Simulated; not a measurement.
# CH3ClO2Si: energies of removing a hydrogen in Python

The task is energies of removing a hydrogen, for CH3ClO2Si.

All numbers are computed with an electronic-structure code through its Python package. Level of theory: r2SCAN+D4/cc-pVDZ.

## 1. The system

Bond lengths: O1–Si2 1.581 Å, Si2–Cl3 1.991 Å, Si2–C4 1.795 Å, Si2–O5 1.678 Å, C4–O5 1.374 Å, O1–H6 1.018 Å, C4–H7 1.126 Å, C4–H8 1.057 Å. Angles: O1–Si2–Cl3 109.7°, O1–Si2–C4 127.6°, O1–Si2–O5 106.7°, Cl3–Si2–C4 119.0°, Cl3–Si2–O5 102.7°, C4–Si2–O5 46.5°, Si2–O1–H6 116.8°, Si2–C4–O5 62.3°, Si2–C4–H7 114.1°, Si2–C4–H8 119.6°, O5–C4–H7 116.3°, O5–C4–H8 121.7°, H7–C4–H8 113.5°, Si2–O5–C4 71.3°.

No structure file is read: the coordinates are typed or built in the script.

## 2. Script

File run_bde.py:

```python
'''Cost of removing each kind of hydrogen from CH3ClO2Si, fragments frozen.'''

import dft as az

BASIS = 'cc-pVDZ'
XC = 'r2SCAN'
DISPERSION = 'd4'


def total_energy(molecule, charge=0, unpaired=0):
    calc = (
        molecule.calculation()
        .basis(gaussian=BASIS)
        .functional(XC, dispersion=DISPERSION)
    )
    if charge:
        calc = calc.charge(charge)
    if unpaired:
        calc = calc.spin('collinear', total=unpaired)
    return calc.run(threads=1).report['free_energy_ev']

def without(molecule, index):
    rest = az.Crystal.molecule()
    for i, site in enumerate(molecule.cartesian_sites):
        if i != index:
            rest = rest.atom(site.symbol, site.position_ang)
    return rest

system = (
    az.Crystal.molecule()
    .atom('O', (-0.7174, 1.3851, 1.0076))
    .atom('Si', (0.1273, 0.1038, 0.6268))
    .atom('Cl', (1.9775, 0.2824, 1.3412))
    .atom('C', (-0.1825, -1.0563, -0.7079))
    .atom('O', (0.3669, 0.1604, -1.033))
    .atom('H', (-0.5847, 2.2112, 0.427))
    .atom('H', (-1.2724, -1.1932, -0.9544))
    .atom('H', (0.3775, -1.9505, -0.7632))
)

whole = total_energy(system, 0)
hydrogen = total_energy(az.Crystal.molecule().atom('H', (0, 0, 0)), 0, 1)
print(f'E(molecule) = {whole:.5f} eV, E(H) = {hydrogen:.5f} eV')
for index in [5, 7]:
    radical = total_energy(without(system, index), 0, 1)
    print(f'H{index}: homolysis {(radical + hydrogen - whole):.3f} eV')
    anion = total_energy(without(system, index), -1)
    print(f'H{index}: loss of a proton {(anion - whole):.3f} eV')
```

## 3. The calls as engine input

The package turns the script's settings into the engine's input (first run):

```yaml
crystal:
  periodic: [false, false, false]
  atoms:
    - { symbol: O, position_ang: [-0.7174, 1.3851, 1.0076] }
    - { symbol: Si, position_ang: [0.1273, 0.1038, 0.6268] }
    - { symbol: Cl, position_ang: [1.9775, 0.2824, 1.3412] }
    - { symbol: C, position_ang: [-0.1825, -1.0563, -0.7079] }
    - { symbol: O, position_ang: [0.3669, 0.1604, -1.033] }
    - { symbol: H, position_ang: [-0.5847, 2.2112, 0.427] }
    - { symbol: H, position_ang: [-1.2724, -1.1932, -0.9544] }
    - { symbol: H, position_ang: [0.3775, -1.9505, -0.7632] }
basis:
  gaussian:
    orbitals: cc-pVDZ
hamiltonian:
  xc: r2scan
  dispersion: d4
```

## 4. The run

The run is started by

```
> python run_bde.py
```

Output:

```text
E(molecule) = -25577.25791 eV, E(H) = -13.58415 eV
H5: homolysis 4.591 eV
H5: loss of a proton 15.325 eV
H7: homolysis 4.341 eV
H7: loss of a proton 17.618 eV
```

It took 53 s on 1 thread of Arm Neoverse V1, shared host; peak memory 0.31 GiB.

## 5. Inputs of later runs

The engine's inputs for some of the other runs:

Run 2, against run 1:

```diff
@@ -4,8 +4 @@
-    - { symbol: O, position_ang: [-0.7174, 1.3851, 1.0076] }
-    - { symbol: Si, position_ang: [0.1273, 0.1038, 0.6268] }
-    - { symbol: Cl, position_ang: [1.9775, 0.2824, 1.3412] }
-    - { symbol: C, position_ang: [-0.1825, -1.0563, -0.7079] }
-    - { symbol: O, position_ang: [0.3669, 0.1604, -1.033] }
-    - { symbol: H, position_ang: [-0.5847, 2.2112, 0.427] }
-    - { symbol: H, position_ang: [-1.2724, -1.1932, -0.9544] }
-    - { symbol: H, position_ang: [0.3775, -1.9505, -0.7632] }
+    - { symbol: H, position_ang: [0.0, 0.0, 0.0] }
@@ -17,0 +11,3 @@
+magnetization:
+  spin_polarized: true
+  initial_magnetization: 1.0
```

Run 4, against run 1:

```diff
@@ -9 +8,0 @@
-    - { symbol: H, position_ang: [-0.5847, 2.2112, 0.427] }
@@ -17,0 +17 @@
+total_charge: -1.0
```

Run 5, against run 1:

```diff
@@ -11 +10,0 @@
-    - { symbol: H, position_ang: [0.3775, -1.9505, -0.7632] }
@@ -17,0 +17,3 @@
+magnetization:
+  spin_polarized: true
+  initial_magnetization: 1.0
```

## 6. What the script built

Run 6 starts from these 7 atoms:

```xyz
7

O    -0.717    1.385    1.008
Si    0.127    0.104    0.627
Cl    1.978    0.282    1.341
C    -0.182   -1.056   -0.708
O     0.367    0.160   -1.033
H    -0.585    2.211    0.427
H    -1.272   -1.193   -0.954
```

Lines on the test bed's own set-up are left out of the output.

## 7. What each run gave

From the records of these 6 runs:

| run | system | unpaired or total moment | energy (eV) | <S²> | SCF cycles | CPU time (s) |
| --- | --- | --- | --- | --- | --- | --- |
| 1 | CH3ClO2Si | not set | -25577.2579 | 0.00 | 17 | 5.4 |
| 2 | H | 1 | -13.5842 | 0.75 | 5 | 0.29 |
| 3 | CH2ClO2Si | 1 | -25559.0824 | 0.77 | 49 | 22 |
| 4 | CH2ClO2Si, charge -1 | not set | -25561.9324 | 0.00 | 17 | 5.8 |
| 5 | CH2ClO2Si | 1 | -25559.3323 | 0.76 | 22 | 12 |
| 6 | CH2ClO2Si, charge -1 | not set | -25559.6401 | 0.00 | 24 | 6.8 |

Totals carry meaning only in balanced differences at one level of theory.

## 8. What came out

| quantity | value |
| --- | --- |
| weakest bond to hydrogen among those tried (homolysis) | H7 (counted from 0), 4.341 eV |
| easiest loss of a proton among those tried | H5, 15.325 eV |
| runs compared | 6 |

In words: The fragments aren't relaxed and zero-point energy is left out, so these aren't bond dissociation enthalpies. Losing a bare proton in the gas phase costs far more than homolysis, as charges must be parted. All 6 runs converged (5 to 49 cycles). The geometry is a force-field or estimated start, not a minimum of this method, and the basis set is short of its limit. All parts are taken at fixed geometry, without zero-point energy. Anions want diffuse functions, which this basis lacks.
